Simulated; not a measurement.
# BaCo2P2 (I4/mmm): further runs on one cell

Aim: for BaCo2P2 (I4/mmm) in the cell below, make these runs: field gradients and densities at the nuclei; the cell as listed in the source, atoms relaxed.

Computed with an electronic-structure code (DFT r²SCAN, scalar-relativistic, plane waves, PAW, unless a step's input says otherwise).

**1. Starting point**

The structure is tetragonal, space group I4/mmm (No. 139). Conventional cell: a = 3.805 Å, b = 3.805 Å, c = 12.327 Å, α = 90.00°, β = 90.00°, γ = 90.00°. Ba (site symmetry 4/mmm) has 8 P at 3.35 Å and 8 Co at 3.62 Å and 4 Ba at 3.81 Å as nearest neighbours. Co (site symmetry -4m2) is surrounded by 4 P at 2.19 Å. Around P (site symmetry 4mm) lie 4 Co at 2.19 Å.

Structure file:

```cif
data_structure
_symmetry_space_group_name_H-M 'I4/mmm'
_symmetry_Int_Tables_number 139
_cell_length_a 3.8053
_cell_length_b 3.8053
_cell_length_c 12.3275
_cell_angle_alpha 90.000
_cell_angle_beta 90.000
_cell_angle_gamma 90.000
_cell_volume 178.50
loop_
_atom_site_label
_atom_site_type_symbol
_atom_site_symmetry_multiplicity
_atom_site_Wyckoff_symbol
_atom_site_fract_x
_atom_site_fract_y
_atom_site_fract_z
_atom_site_occupancy
Ba1 Ba 2 a 0.00000 0.00000 0.00000 1
Co1 Co 4 d 0.00000 0.50000 0.25000 1
P1 P 4 e 0.50000 0.50000 0.16124 1
```

An earlier run at r²SCAN left this cell at 17.850 Å³/atom and 0.07 GPa (14×14×14 mesh).

**2. Field gradients and densities at the nuclei**

input.yaml

```yaml
crystal:
  lattice:
    - [-1.902644151, 1.902644151, 6.1637334011]
    - [1.902644151, -1.902644151, 6.1637334011]
    - [1.902644151, 1.902644151, -6.1637334011]
  atoms:
    - { symbol: Ba, position: [0.0, 0.0, 0.0] }
    - { symbol: Co, position: [0.75, 0.25, 0.5], spin: 0.61 }
    - { symbol: Co, position: [0.25, 0.75, 0.5], spin: 0.61 }
    - { symbol: P, position: [0.6612442281, 0.6612442281, 0.0] }
    - { symbol: P, position: [0.3387557719, 0.3387557719, 0.0] }
basis:
  ecutwfc: 500
  ecutrho_ratio: 4
kpoints:
  mp_grid: { grid: [14, 14, 14] }
hamiltonian:
  xc: r2scan
scf:
  occupations: { method: gaussian, width: 0.05 }
output:
  forces: true
  stress: true
  eigenvalues: true
  populations: true
  efg:
    contact_densities: true
    quadrupole_moments_barn: { Co: 0.42, Ba: 0.236 }
magnetization:
  spin_polarized: true
checkpoint:
  read: start.run
  write: ck
  compress: false
  write_wavefunctions: false
  write_every: 100000
```

It reads its starting density from start.run, saved by an earlier run on this cell.

Command:

```sh
$ dft run input.yaml --threads 4 --pin off --max-ram 10240MiB --backend cpu --events-out ev --progress --plain --runs-dir out
```

Output, shortened:

```text
Warning: RAYON_NUM_THREADS=4 ignored (pool sized by the plan → 4); use --threads N
[...]
Ba: output.efg is read without spin–orbit coupling, which moves field gradients at and beside such atoms by some per cent and up to a factor of two; PAW files take it under magnetization.noncollinear and magnetization.spin_orbit
[...]
Pseudopotentials: kind: paw
Pseudopotential: Ba, paw, valence charge 10, recommended cutoff 500 eV (meta_gga), Ba.paw
Pseudopotential: Co, paw, valence charge 17, recommended cutoff 500 eV (meta_gga), Co.paw
Pseudopotential: P, paw, valence charge 5, recommended cutoff 500 eV (meta_gga), P.paw
Functional definition: r2SCAN
[...]
Crystal: 5 atoms, lattice volume = 89.252 Å³
Basis set: ecut = 500 eV, 2267 PW (Γ), FFT grids on a1+a3, a2+a3, a3, exchange–correlation on 120×120×200 points (64 copies of the dense FFT grid, shifted against one another)
Bands: 34, of which v1, the nominal top of the filled ones, is band 27 counted from 1 (26 counted from 0)
Symmetry: 16 space group operations
Space group: I4/mmm (ITA 139), of the structure as read, at distance tolerance 4.5e-5 Å
Magnetic group: BNS 139.531 (UNI 1191), of the structure as read, at distance tolerance 4.5e-5 Å
k-points: 244 of 2744
[...]
Stability of the state it starts from, as read at its close in the collinear treatment: not read, because the mixer in use, unlike msr1, does not test its closes by its own steps (another_mixer); its run was given moments
[...]
--- Stress (GPa, compression-positive) ---
        0.066457      -0.000000       0.000000
       -0.000000       0.066457       0.000000
        0.000000       0.000000       0.064312
  P = ⅓ Tr σ = 0.0657 GPa (0.657 kbar)
--- PAW observables at the nuclei: V_zz in 10²¹ V/m², potentials from the cell's mean, atoms counted from 1 ---
  atom   1  Ba V_zz =   -11.054759   η = 0.0000   by run symmetry: allowed   C_q = -63.0835 MHz
            electrostatic potential = -9625.430507 V   contact ρ = 2064265.802572 e/Å³   contact ρ_s (e/Å³): all electrons -0.047326, valence -0.037518
  atom   2  Co V_zz =    -1.763044   η = 0.0000   by run symmetry: allowed   C_q = -17.9047 MHz
            electrostatic potential = -3388.256703 V   contact ρ = 114579.536815 e/Å³   contact ρ_s (e/Å³): all electrons +0.291332, valence +1.767788
  atom   3  Co V_zz =    -1.763044   η = 0.0000   by run symmetry: allowed   C_q = -17.9047 MHz
            electrostatic potential = -3388.256703 V   contact ρ = 114579.536815 e/Å³   contact ρ_s (e/Å³): all electrons +0.291332, valence +1.767788
[...]
            electrostatic potential = -1499.110554 V   contact ρ = 15993.836892 e/Å³   contact ρ_s (e/Å³): all electrons +0.199125, valence +0.186593
[...]
            electrostatic potential = -1499.110554 V   contact ρ = 15993.836892 e/Å³   contact ρ_s (e/Å³): all electrons +0.199125, valence +0.186593
--- Band table (eV; the first three rows and the last of 488) ---
[...]
--- Löwdin populations: 5 sites ---
  site symbol       q [e]    m [muB]
     0     Ba      8.3502    -0.0016
     1     Co     16.6421     0.5362
     2     Co     16.6421     0.5362
     3      P      5.6686     0.0262
     4      P      5.6686     0.0262
  spilling = 0.019046 (of n_electrons = 54.000000)
```

Wall time 60 s (4 threads of Arm Neoverse V1, shared host); peak memory 1.6 GiB.

This gives: volume 17.850 Å³/atom, pressure 0.07 GPa, metallic, moments in the atoms' spheres Co 0.56 μB.

| site | Vzz (10²¹ V/m²) | η | isotope | CQ (MHz) |
| --- | --- | --- | --- | --- |
| Ba1 | -11.055 | 0.00 | 137Ba | -63.08 |
| Co2 | -1.763 | 0.00 | 59Co | -17.90 |
| Co3 | -1.763 | 0.00 | 59Co | -17.90 |
| P4 | 0.148 | 0.00 | - | - |
| P5 | 0.148 | 0.00 | - | - |

(Part 1 of 2 ends here.)
